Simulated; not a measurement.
# PdBr3 (element-swapped structure): how the settings move a single-point run

Aim: see which settings change the result for PdBr3 (element-swapped structure), by how much, and at what cost.

Program: an electronic-structure code. Level of theory: reference: DFT r2SCAN, plane waves, PAW, scalar-relativistic, no spin polarisation. These are calculated values, not measurements.

1 further run of the same task is left out (for a known fault of the program).

## Step 1: The system as given

Symmetry: Pm-3n, No. 223, cubic system. Conventional cell: a = 6.062 Å, b = 6.062 Å, c = 6.062 Å, α = 90.00°, β = 90.00°, γ = 90.00°. Around Br (site symmetry -4m2) lie 2 Br at 3.03 Å and 4 Pd at 3.39 Å. Around Pd (site symmetry m-3) lie 12 Br at 3.39 Å.

As a file:

```
CELL_PARAMETERS angstrom
6.06184 0.00000 0.00000
0.00000 6.06184 0.00000
0.00000 0.00000 6.06184
ATOMIC_POSITIONS crystal
Br 0.25000 0.00000 0.50000
Br 0.50000 0.75000 0.00000
Br 0.75000 0.00000 0.50000
Br 0.50000 0.25000 0.00000
Br 0.00000 0.50000 0.75000
Br 0.00000 0.50000 0.25000
Pd 0.00000 0.00000 0.00000
Pd 0.50000 0.50000 0.50000
```

## Step 2: Baseline

The input, input.yaml:

```yaml
crystal:
  lattice:
    - [6.06183841, 0.0, 0.0]
    - [0.0, 6.06183841, 0.0]
    - [0.0, 0.0, 6.06183841]
  atoms:
    - { symbol: Br, position: [0.25, 0.0, 0.5] }
    - { symbol: Br, position: [0.5, 0.75, 0.0] }
    - { symbol: Br, position: [0.75, 0.0, 0.5] }
    - { symbol: Br, position: [0.5, 0.25, 0.0] }
    - { symbol: Br, position: [0.0, 0.5, 0.75] }
    - { symbol: Br, position: [0.0, 0.5, 0.25] }
    - { symbol: Pd, position: [0.0, 0.0, 0.0] }
    - { symbol: Pd, position: [0.5, 0.5, 0.5] }
  symmetry: { tolerance: 0.0003 }
kpoints:
  mp_grid: { grid: [3, 3, 3], shift: [0, 0, 0] }
magnetization:
  spin_polarized: false
scf:
  occupations: { method: gaussian, width: 0.0192 }
hamiltonian:
  pseudopotentials: { kind: paw }
  xc: r2scan
basis:
  ecutwfc: 500
output:
  forces: true
  stress: true
  eigenvalues: true
```

Launch:

```bash
dft run input.yaml --threads 1 --pin off --max-ram 2560MiB --backend cpu --events-out ev --progress --plain --runs-dir out
```

The program printed:

```text
Warning: RAYON_NUM_THREADS=1 ignored (pool sized by the plan → 1); use --threads N
Engine: dft, aarch64-unknown-linux-gnu
Pseudopotentials: kind: paw
Pseudopotential: Br, paw, valence charge 7, recommended cutoff 500 eV (meta_gga), Br.paw
Pseudopotential: Pd, paw, valence charge 18, recommended cutoff 500 eV (meta_gga), Pd.paw
Functional definition: r2SCAN
  parameter k0 = 0.174
  parameter k1 = 0.065
  parameter a1 = 4.9479
  exchange = r2scan_x(k0 = k0, k1 = k1, a1 = a1)
  correlation = r2scan_c
Crystal: 8 atoms, lattice volume = 222.748 Å³
Basis set: ecut = 500 eV, 5695 PW (Γ), exchange–correlation on 180×180×180 points (64 copies of the dense FFT grid, shifted against one another)
Bands: 47, of which v1, the nominal top of the filled ones, is band 39 counted from 1 (38 counted from 0)
Symmetry: 48 space group operations
Space group: Pm-3n (ITA 223), of the structure as read, at distance tolerance 1.8e-3 Å
k-points: 4 of 27
Non-local potential: Br, projectors of the file, l = 0: 2, l = 1: 2, l = 2: 2
Non-local potential: Pd, projectors of the file, l = 0: 2, l = 1: 2, l = 2: 2, l = 3: 1
PAW form: soft (Blöchl's): semilocal exchange-correlation on the pseudo side does not see the compensation charge
PAW frozen core: Br, regenerated for the run's functional (the file was generated under x = pbe(κ = 0.804, μ = 0.2195149727645171), c = pbe(β = 0.06672455060314922))
PAW frozen core: Pd, regenerated for the run's functional (the file was generated under x = pbe(κ = 0.804, μ = 0.2195149727645171), c = pbe(β = 0.06672455060314922))
PAW one-centre angular grid: Br, 302 points (default); XC on 160 Gauss nodes
PAW one-centre angular grid: Pd, 590 points (default); XC on 160 Gauss nodes
Initial density: superposition of atomic densities (neutral atoms: chi_scale 0, normalization atom), corrected by the library's trained network
Initial wavefunctions: pseudopotential atomic-orbital guess
Functional: x = r2scan, c = r2scan; τ floored in thin density (d = 2e-4 eV/Å³)
SCF iter   1: F=—  HF=-30723.712032 eV  |F-HF|=—  |Δ(HF+E_count)|=         —  Δρ=1.87e-2  dr2=1.70e0  dr2_τ=9.82e-2  ethr=1.77e-3  ⟨swp⟩=8.0  Hψ=822  notcnv=0
preconditioner: auto → Resta (q_TF=auto, 2.291 Å⁻¹)  ε∞=6.9  [insulator: Δε(μ)=0.044 eV  Ē_g=8.065 eV  σ=0.019 eV  W_gap=0.72  n_scr=32 (ndim 8)  ℏωp=19.6 eV  f_vac=0.000  D(μ)=59.61/eV (n_scr^D=1308)  ε∞_Penn≈6.9]
SCF iter   2: F=—  HF=-30724.291533 eV  |F-HF|=—  |Δ(HF+E_count)|=   5.80e-1  Δρ=4.38e-2  dr2=8.02e0  dr2_τ=4.62e-1  ethr=1.77e-3  ⟨swp⟩=3.0  Hψ=307  notcnv=0  defer=9  recentre
SCF iter   3: F=—  HF=-30723.639984 eV  |F-HF|=—  |Δ(HF+E_count)|=   6.52e-1  Δρ=8.91e-3  dr2=4.40e-2  dr2_τ=4.74e-3  ethr=1.77e-3  ⟨swp⟩=3.0  Hψ=267  notcnv=0  defer=7
SCF iter   4: F=—  HF=-30723.646602 eV  |F-HF|=—  |Δ(HF+E_count)|=   6.62e-3  Δρ=4.82e-3  dr2=4.36e-2  dr2_τ=1.25e-3  ethr=5.64e-5  ⟨swp⟩=2.2  Hψ=273  notcnv=0  defer=9
SCF iter   5: F=—  HF=-30723.647827 eV  |F-HF|=—  |Δ(HF+E_count)|=   1.23e-3  Δρ=3.38e-3  dr2=4.36e-2  dr2_τ=1.54e-3  ethr=5.58e-5  ⟨swp⟩=2.0  Hψ=198  notcnv=0  defer=9
SCF iter   6: F=—  HF=-30723.646146 eV  |F-HF|=—  |Δ(HF+E_count)|=   1.68e-3  Δρ=9.14e-4  dr2=4.34e-4  dr2_τ=1.45e-4  ethr=5.58e-5  ⟨swp⟩=1.0  Hψ=179  notcnv=0  defer=9
SCF iter   7: F=—  HF=-30723.646215 eV  |F-HF|=—  |Δ(HF+E_count)|=   6.89e-5  Δρ=7.40e-4  dr2=6.07e-4  dr2_τ=1.15e-5  ethr=5.57e-7  ⟨swp⟩=2.0  Hψ=195  notcnv=0  defer=9
SCF iter   8: F=—  HF=-30723.646195 eV  |F-HF|=—  |Δ(HF+E_count)|=   2.03e-5  Δρ=5.78e-4  dr2=1.48e-4  dr2_τ=8.44e-6  ethr=5.57e-7  ⟨swp⟩=1.0  Hψ=179  notcnv=0  defer=9
SCF iter   9: F=—  HF=-30723.646208 eV  |F-HF|=—  |Δ(HF+E_count)|=   1.35e-5  Δρ=5.09e-4  dr2=3.88e-4  dr2_τ=1.24e-5  ethr=1.90e-7  ⟨swp⟩=1.0  Hψ=179  notcnv=0  defer=9  recentre
SCF iter  10: F=—  HF=-30723.646204 eV  |F-HF|=—  |Δ(HF+E_count)|=   4.69e-6  Δρ=1.86e-4  dr2=1.73e-5  dr2_τ=3.93e-7  ethr=1.90e-7  ⟨swp⟩=1.0  Hψ=179  notcnv=0  defer=9
SCF iter  11: F=—  HF=-30723.646122 eV  |F-HF|=—  |Δ(HF+E_count)|=   8.20e-5  Δρ=2.11e-5  dr2=7.23e-7  dr2_τ=4.78e-8  ethr=2.22e-8  ⟨swp⟩=1.0  Hψ=179  notcnv=0  defer=9
SCF iter  12: F=—  HF=-30723.646122 eV  |F-HF|=—  |Δ(HF+E_count)|=   6.60e-8  Δρ=1.36e-5  dr2=4.31e-7  dr2_τ=1.82e-8  ethr=9.27e-10  ⟨swp⟩=2.5  Hψ=326  notcnv=0  defer=9
SCF iter  13: F=-30723.646122 eV  HF=-30723.646122 eV  |F-HF|=5.33e-8  |Δ(HF+E_count)|=   1.10e-8  Δρ=4.59e-6  dr2=6.50e-8  dr2_τ=1.17e-9  ethr=1.28e-10  ⟨swp⟩=9.5  Hψ=819  notcnv=0
SCF 1 converged in 13 iterations: F = -30723.646122 eV  dr2 = 6.50e-8
SCF converged after 13 iterations
Free energy (F): -30723.646122 eV
Harris-Foulkes:  -30723.646122 eV  (|F-HF|=5.33e-8)
Internal energy: -30723.637901 eV  (E = F + TS)
E sigma→0 (E₀):  -30723.642011 eV
Entropy (-TS):   -0.008221 eV (-1.028 meV/atom)
Fermi energy:    4.092453 eV
--- Per-component energies (eV) ---
  E_band       = -863.381040
  E_kinetic    = 1812.249390
  E_local      = -7453.315658  (includes V_loc(G=0)·N_el)
  E_nonlocal   = 864.271907
  E_hartree    = 2867.534100
  E_xc         = -1802.934322
  E_vxc        = -1120.901951  (∫ρ·V_xc dr)
  E_paw        = -21172.067023  (= ΣΔE_a)
  E_vpaw       = -767.860106  (= ΣTr[D̂ρ^β])
  E_aug_tail   = 0.000213  (compensation charges beyond the density's cutoff)
  E_vtau       = 67.129259  (kinetic-family band-sum trace: ∫τ·v_τ [+ j·A + Jᵃ·Aᵃ] dr)
  E_ewald      = -5837.523172
  E_core_change = -1.853335  (= ΣΔE_core)
  E_smearing   = -0.008221  (= −TS)
  E_closure    = -0.000000  (closes the sum)
  Σ components = -30723.646122   (vs F -30723.646122, Δ=0.00e0)
--- Forces (eV/Å), atoms counted from 1 ---
  atom   1  Br     0.00000000    -0.00000000     0.00000000
  atom   2  Br     0.00000000     0.00000000     0.00000000
  atom   3  Br    -0.00000000     0.00000000     0.00000000
  atom   4  Br    -0.00000000     0.00000000     0.00000000
  atom   5  Br     0.00000000     0.00000000     0.00000000
  atom   6  Br     0.00000000     0.00000000    -0.00000000
  atom   7  Pd    -0.00000000     0.00000000     0.00000000
  atom   8  Pd     0.00000000    -0.00000000    -0.00000000
  max |Σ_I F_I| component: 2.02e-17 eV/Å
--- Stress (GPa, compression-positive) ---
       -4.909380      -0.000000       0.000000
       -0.000000      -4.909380       0.000000
        0.000000       0.000000      -4.909380
  P = ⅓ Tr σ = -4.9094 GPa (-49.094 kbar)
--- Band table (eV) ---
  k-point 0: bands = ["-80.8585", "-80.8585", "-45.8058", "-45.8058", "-45.8058", "-45.8058", "-45.8058", "-45.8058", "-11.0584", "-10.4267", "-10.4267", "-9.5317", "-9.5317", "-9.5317", "-0.0916", "-0.0916", "0.3819", "0.9272", "0.9272", "0.9272", "2.0400", "2.0400", "2.0400", "2.7815", "2.7815", "2.7815", "2.9573", "2.9573", "2.9573", "3.3836", "3.3836", "3.5732", "3.5732", "4.1212", "4.1212", "4.1212", "4.1566", "4.1566", "4.1566", "5.3919", "5.3919", "5.3919", "6.6875", "7.4558", "11.4925", "11.4925", "11.4925"]
  k-point 1: bands = ["-80.8585", "-80.8585", "-45.8058", "-45.8058", "-45.8058", "-45.8058", "-45.8058", "-45.8058", "-10.8913", "-10.5739", "-10.2536", "-9.8144", "-9.5316", "-9.5316", "-0.0507", "-0.0341", "0.8312", "0.8312", "1.1356", "1.4459", "2.0941", "2.2071", "2.2071", "2.2149", "2.5872", "2.8571", "2.8571", "3.1487", "3.1487", "3.2357", "3.4340", "3.6173", "3.6276", "3.7374", "3.7374", "4.0161", "4.0524", "4.0524", "4.1163", "4.1292", "5.4122", "5.4122", "7.4791", "7.5869", "10.8745", "12.1204", "12.1204"]
  k-point 2: bands = ["-80.8585", "-80.8585", "-45.8058", "-45.8058", "-45.8058", "-45.8058", "-45.8058", "-45.8057", "-10.7453", "-10.4973", "-10.2592", "-9.8886", "-9.7667", "-9.5315", "-0.0380", "0.7351", "0.8810", "0.9485", "1.3261", "1.4602", "1.8085", "1.8496", "2.1207", "2.4109", "2.7464", "2.9179", "2.9689", "2.9815", "3.1810", "3.2382", "3.3535", "3.5252", "3.6236", "3.7796", "3.7984", "3.8616", "3.9745", "4.0213", "4.0354", "4.0947", "4.1646", "5.4378", "7.8614", "8.0602", "11.1319", "11.6010", "11.8258"]
  k-point 3: bands = ["-80.8585", "-80.8585", "-45.8058", "-45.8058", "-45.8058", "-45.8058", "-45.8058", "-45.8058", "-10.5736", "-10.3378", "-10.3378", "-9.8691", "-9.8691", "-9.7944", "0.6358", "0.8964", "0.8964", "0.9252", "1.3164", "1.5589", "1.5589", "2.2705", "2.3263", "2.3263", "2.6358", "2.6358", "2.6741", "3.1713", "3.1713", "3.4145", "3.4426", "3.4426", "3.5154", "3.5154", "3.7682", "3.8670", "4.0140", "4.0140", "4.0746", "4.0746", "4.1416", "4.1416", "8.2633", "8.4699", "11.8259", "11.8259", "11.9808"]
```

Wall time 8.4 s (1 thread of Arm Neoverse V2, shared host); peak memory 0.78 GiB.

## Step 3: Changed: occupations.width 0.1, hubbard.sites [{species: Pd, l: d, u_eff: 6.0}], hubbard.double_counting amf

input.yaml: that of step 2 with these lines changed.

```diff
@@ -20,3 +20,3 @@
 scf:
-  occupations: { method: gaussian, width: 0.0192 }
+  occupations: { method: gaussian, width: 0.1 }
 hamiltonian:
@@ -24,2 +24,3 @@
   xc: r2scan
+  hubbard: { sites: [{ species: Pd, l: d, u_eff: 6.0 }], double_counting: amf }
 basis:
```

Launch:

```bash
dft run input.yaml --threads 1 --pin off --max-ram 2560MiB --backend cpu --events-out ev --progress --plain --runs-dir out
```

The program printed:

```text
Warning: RAYON_NUM_THREADS=1 ignored (pool sized by the plan → 1); use --threads N
Br: projections on atomic orbitals take those of the free atom [Ar 3d10] 4s2 4p5, of charge +0.00 (hamiltonian.pseudopotentials.projection_atoms); the dataset's partial waves leave at most 2.8e-6 of an orbital's norm unspanned inside its sphere
Pd: projections on atomic orbitals take those of the free atom [Ar 3d10] 4s2 4p6 4d10, of charge +0.00 (hamiltonian.pseudopotentials.projection_atoms); the dataset's partial waves leave at most 1.0e-5 of an orbital's norm unspanned inside its sphere
[... 10 set-up lines as earlier in the session ...]
Crystal: 8 atoms, lattice volume = 222.748 Å³
Basis set: ecut = 500 eV, 5695 PW (Γ), exchange–correlation on 180×180×180 points (64 copies of the dense FFT grid, shifted against one another)
Bands: 47, of which v1, the nominal top of the filled ones, is band 39 counted from 1 (38 counted from 0)
[... 2 set-up lines as earlier in the session ...]
k-points: 4 of 27
[... 7 set-up lines as earlier in the session ...]
Initial density: superposition of atomic densities (chi_scale 0.1, normalization cell, long waves of neutral atoms under a Hubbard term (reshape's long-wave potential 0.01 eV rms, cloud 2.59 Å wide))
[... 2 set-up lines as earlier in the session ...]
SCF iter   1: F=—  HF=-30724.515095 eV  |F-HF|=—  |Δ(HF+E_count)|=         —  Δρ=5.50e-2  dr2=9.72e0  dr2_τ=1.89e-1  ethr=3.10e-3  ⟨swp⟩=9.5  Hψ=834  notcnv=0  defer=2
preconditioner: auto → Kerker (q_TF=auto, 2.291 Å⁻¹)  [metal: Δε(μ)=0.030 eV  Ē_g=7.969 eV  σ=0.100 eV  W_gap=0.16  n_scr=32 (ndim 8)  ℏωp=19.6 eV  f_vac=0.000  D(μ)=15.65/eV (n_scr^D=170)]
SCF iter   2: F=—  HF=-30725.333708 eV  |F-HF|=—  |Δ(HF+E_count)|=   8.19e-1  Δρ=6.10e-2  dr2=1.66e1  dr2_τ=1.18e0  ethr=3.10e-3  ⟨swp⟩=3.0  Hψ=402  notcnv=0  defer=9
SCF iter   3: F=—  HF=-30723.844088 eV  |F-HF|=—  |Δ(HF+E_count)|=    1.49e0  Δρ=1.96e-2  dr2=1.91e0  dr2_τ=1.53e-2  ethr=3.10e-3  ⟨swp⟩=3.0  Hψ=288  notcnv=0  defer=7
SCF iter   4: F=—  HF=-30723.959233 eV  |F-HF|=—  |Δ(HF+E_count)|=   1.15e-1  Δρ=2.81e-2  dr2=3.28e0  dr2_τ=1.14e-1  ethr=2.45e-3  ⟨swp⟩=3.2  Hψ=244  notcnv=0  defer=9
SCF iter   5: F=—  HF=-30723.819430 eV  |F-HF|=—  |Δ(HF+E_count)|=   1.40e-1  Δρ=1.52e-2  dr2=9.16e-1  dr2_τ=8.40e-3  ethr=2.45e-3  ⟨swp⟩=1.0  Hψ=189  notcnv=0  defer=9
SCF iter   6: F=—  HF=-30723.850872 eV  |F-HF|=—  |Δ(HF+E_count)|=   3.14e-2  Δρ=9.26e-3  dr2=5.95e-2  dr2_τ=5.23e-3  ethr=1.17e-3  ⟨swp⟩=1.0  Hψ=179  notcnv=0  defer=9
SCF iter   7: F=—  HF=-30723.916921 eV  |F-HF|=—  |Δ(HF+E_count)|=   6.60e-2  Δρ=1.13e-2  dr2=2.89e-1  dr2_τ=7.21e-3  ethr=7.63e-5  ⟨swp⟩=1.0  Hψ=210  notcnv=0  defer=9
SCF iter   8: F=—  HF=-30723.912276 eV  |F-HF|=—  |Δ(HF+E_count)|=   4.65e-3  Δρ=6.83e-3  dr2=1.15e-1  dr2_τ=7.30e-3  ethr=7.63e-5  ⟨swp⟩=1.8  Hψ=207  notcnv=0  defer=9
SCF iter   9: F=—  HF=-30723.926173 eV  |F-HF|=—  |Δ(HF+E_count)|=   1.39e-2  Δρ=5.85e-3  dr2=8.96e-2  dr2_τ=1.30e-3  ethr=7.63e-5  ⟨swp⟩=1.0  Hψ=179  notcnv=0  defer=9
SCF iter  10: F=—  HF=-30723.956159 eV  |F-HF|=—  |Δ(HF+E_count)|=   3.00e-2  Δρ=4.60e-3  dr2=9.19e-2  dr2_τ=2.00e-3  ethr=7.63e-5  ⟨swp⟩=1.0  Hψ=201  notcnv=0  defer=9
SCF iter  11: F=—  HF=-30723.952851 eV  |F-HF|=—  |Δ(HF+E_count)|=   3.31e-3  Δρ=2.08e-3  dr2=1.86e-3  dr2_τ=2.89e-4  ethr=7.63e-5  ⟨swp⟩=1.0  Hψ=188  notcnv=0  defer=9
SCF iter  12: F=—  HF=-30723.957931 eV  |F-HF|=—  |Δ(HF+E_count)|=   5.08e-3  Δρ=1.36e-4  dr2=7.64e-5  dr2_τ=9.68e-6  ethr=2.38e-6  ⟨swp⟩=2.5  Hψ=351  notcnv=0  defer=9
SCF iter  13: F=—  HF=-30723.957850 eV  |F-HF|=—  |Δ(HF+E_count)|=   8.10e-5  Δρ=8.90e-5  dr2=1.41e-5  dr2_τ=6.78e-7  ethr=9.79e-8  ⟨swp⟩=1.8  Hψ=266  notcnv=0  defer=9
SCF iter  14: F=—  HF=-30723.957855 eV  |F-HF|=—  |Δ(HF+E_count)|=   5.03e-6  Δρ=1.15e-5  dr2=1.33e-7  dr2_τ=1.10e-8  ethr=1.80e-8  ⟨swp⟩=1.0  Hψ=179  notcnv=0  defer=9
SCF iter  15: F=—  HF=-30723.957855 eV  |F-HF|=—  |Δ(HF+E_count)|=   1.80e-7  Δρ=5.46e-6  dr2=1.29e-7  dr2_τ=4.77e-9  ethr=1.28e-10  ⟨swp⟩=11.8  Hψ=838  notcnv=0
SCF iter  16: F=-30723.957855 eV  HF=-30723.957855 eV  |F-HF|=2.18e-10  |Δ(HF+E_count)|=   1.66e-9  Δρ=6.07e-7  dr2=1.19e-9  dr2_τ=4.47e-11  ethr=1.28e-10  ⟨swp⟩=2.0  Hψ=534  notcnv=0
SCF 1 converged in 16 iterations: F = -30723.957855 eV  dr2 = 1.19e-9
SCF converged after 16 iterations
Free energy (F): -30723.957855 eV
Harris-Foulkes:  -30723.957855 eV  (|F-HF|=2.18e-10)
Internal energy: -30723.841813 eV  (E = F + TS)
E sigma→0 (E₀):  -30723.899834 eV
Entropy (-TS):   -0.116042 eV (-14.505 meV/atom)
Fermi energy:    4.121852 eV
--- Per-component energies (eV) ---
  E_band       = -870.546510
  E_kinetic    = 1811.282152
  E_local      = -7445.484720  (includes V_loc(G=0)·N_el)
  E_nonlocal   = 864.177025
  E_hartree    = 2860.465948
  E_xc         = -1803.003635
  E_vxc        = -1120.810343  (∫ρ·V_xc dr)
  E_hubbard    = -0.307805  (on-site DFT+U / exact-exchange correction)
  E_vhub       = -0.615602  (the Hubbard potential's part of the band-sum identity)
  E_paw        = -21171.594485  (= ΣΔE_a)
  E_vpaw       = -767.060151  (= ΣTr[D̂ρ^β])
  E_aug_tail   = 0.000213  (compensation charges beyond the density's cutoff)
  E_vtau       = 67.030442  (kinetic-family band-sum trace: ∫τ·v_τ [+ j·A + Jᵃ·Aᵃ] dr)
  E_ewald      = -5837.523172
  E_core_change = -1.853335  (= ΣΔE_core)
  E_smearing   = -0.116042  (= −TS)
  E_closure    = 0.000000  (closes the sum)
  Σ components = -30723.957855   (vs F -30723.957855, Δ=0.00e0)
DFT+U double counting: amf (around mean field; hamiltonian.hubbard.double_counting)
--- Forces (eV/Å), atoms counted from 1 ---
  atom   1  Br     0.00000000    -0.00000000     0.00000000
  atom   2  Br     0.00000000    -0.00000000     0.00000000
  atom   3  Br     0.00000000     0.00000000     0.00000000
  atom   4  Br    -0.00000000    -0.00000000     0.00000000
  atom   5  Br     0.00000000     0.00000000     0.00000000
  atom   6  Br     0.00000000     0.00000000     0.00000000
  atom   7  Pd     0.00000000     0.00000000     0.00000000
  atom   8  Pd     0.00000000     0.00000000     0.00000000
  max |Σ_I F_I| component: 3.93e-17 eV/Å
--- Stress (GPa, compression-positive) ---
       -4.826360      -0.000000       0.000000
       -0.000000      -4.826360       0.000000
        0.000000       0.000000      -4.826360
  P = ⅓ Tr σ = -4.8264 GPa (-48.264 kbar)
--- Band table (eV) ---
  k-point 0: bands = ["-81.1479", "-81.1479", "-46.0867", "-46.0867", "-46.0867", "-46.0867", "-46.0867", "-46.0867", "-11.0011", "-10.3717", "-10.3717", "-9.4732", "-9.4732", "-9.4732", "-0.0757", "-0.0757", "0.4416", "0.9589", "0.9589", "0.9589", "2.1219", "2.1219", "2.1219", "2.6209", "2.6209", "2.8589", "2.8589", "2.8749", "2.8749", "2.8749", "2.9938", "2.9938", "2.9938", "4.1947", "4.1947", "4.1947", "4.2250", "4.2250", "4.2250", "5.4638", "5.4638", "5.4638", "6.6109", "7.3819", "11.4882", "11.4882", "11.4882"]
  k-point 1: bands = ["-81.1479", "-81.1479", "-46.0867", "-46.0867", "-46.0867", "-46.0867", "-46.0867", "-46.0867", "-10.8336", "-10.5174", "-10.1970", "-9.7562", "-9.4721", "-9.4721", "-0.0114", "-0.0018", "0.8720", "0.8720", "1.1468", "1.4230", "1.8733", "2.2516", "2.2516", "2.2986", "2.6565", "2.6763", "2.7085", "2.9303", "2.9303", "2.9633", "3.1325", "3.2256", "3.2256", "3.8162", "3.8162", "3.8931", "4.1252", "4.1252", "4.1895", "4.2000", "5.4846", "5.4846", "7.4104", "7.5221", "10.8454", "12.1098", "12.1098"]
  k-point 2: bands = ["-81.1479", "-81.1479", "-46.0867", "-46.0867", "-46.0867", "-46.0867", "-46.0867", "-46.0867", "-10.6867", "-10.4395", "-10.2013", "-9.8299", "-9.7067", "-9.4710", "0.0127", "0.7411", "0.9184", "0.9986", "1.3053", "1.4480", "1.7755", "1.8879", "2.0321", "2.1694", "2.4333", "2.7406", "2.8437", "3.0321", "3.0580", "3.0778", "3.2721", "3.2977", "3.6471", "3.6987", "3.7075", "3.8610", "3.8653", "3.9787", "4.0535", "4.1057", "4.2302", "5.5104", "7.7948", "7.9949", "11.1022", "11.5669", "11.8005"]
  k-point 3: bands = ["-81.1479", "-81.1479", "-46.0867", "-46.0867", "-46.0867", "-46.0867", "-46.0867", "-46.0867", "-10.5142", "-10.2785", "-10.2785", "-9.8090", "-9.8090", "-9.7336", "0.6620", "0.9250", "0.9250", "0.9416", "1.3690", "1.5892", "1.5892", "2.0021", "2.0021", "2.2641", "2.2641", "2.3442", "2.7234", "3.1824", "3.1824", "3.4301", "3.4301", "3.5192", "3.5657", "3.5657", "3.7942", "3.7942", "3.8264", "3.8264", "3.8592", "3.9427", "4.1990", "4.1990", "8.1959", "8.4027", "11.7929", "11.7929", "11.9498"]
Occupation matrices written to <dir>
```

Wall time 11 s (1 thread of Arm Neoverse V2, shared host); peak memory 0.82 GiB.

Changing the smearing and Hubbard U moves the energy by -32.2 meV/atom (σ→0 values). The U term adds an energy of its own, so the shift says nothing about which run is better. Cost: 16 SCF cycles against 13.

[end of part 1 of 2]
